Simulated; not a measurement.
# PtW3: the cost of one run

Program: an electronic-structure code. Level of theory: DFT PBE, scalar-relativistic, plane waves, PAW. These are calculated values, not measurements.

**1. The structure to begin with**

The structure is cubic, space group Pm-3m (No. 221). The conventional cell has a = 4.307 Å, b = 4.307 Å, c = 4.307 Å, α = 90.00°, β = 90.00°, γ = 90.00°. Pt (site symmetry m-3m) has 6 W at 2.15 Å as nearest neighbours. Around W (site symmetry 4/mmm) lie 2 Pt at 2.15 Å.

Coordinates:

```
CELL_PARAMETERS angstrom
4.30707 0.00000 0.00000
0.00000 4.30707 0.00000
0.00000 0.00000 4.30707
ATOMIC_POSITIONS crystal
Pt 0.00000 0.00000 0.00000
W 0.50000 0.00000 0.00000
W 0.00000 0.50000 0.00000
W 0.00000 0.00000 0.50000
```

(A quick probe on a coarse mesh, which set the mesh and smearing, is not shown.)

**3. A loose first relaxation**

input.yaml reads:

```yaml
crystal:
  lattice:
    - [4.3070683273, 0.0, 0.0]
    - [0.0, 4.3070683273, 0.0]
    - [0.0, 0.0, 4.3070683273]
  atoms:
    - { symbol: Pt, position: [0.0, 0.0, 0.0] }
    - { symbol: W, position: [0.5, 0.0, 0.0] }
    - { symbol: W, position: [0.0, 0.5, 0.0] }
    - { symbol: W, position: [0.0, 0.0, 0.5] }
basis:
  ecutwfc: 420
kpoints:
  mp_grid: { grid: [4, 4, 4] }
hamiltonian:
  xc: pbe
scf:
  occupations: { method: gaussian, width: 0.1 }
  lower_state_search: "off"
output:
  forces: true
  stress: true
  eigenvalues: true
relax:
  adjacent_minimum: "off"
  f_tol: 0.04
  max_steps: 70
  cell: { stress_tol: 0.4 }
```

Started as:

```
dft run input.yaml --threads 1 --pin off --max-ram 2560MiB --backend cpu --events-out ev --progress --plain --runs-dir out
```

**Question.** How long does this run take on 1 thread of Intel Xeon Platinum 8488C (Sapphire Rapids), shared host, and how much memory does it need?

About 15 s, with a peak of 0.43 GiB.
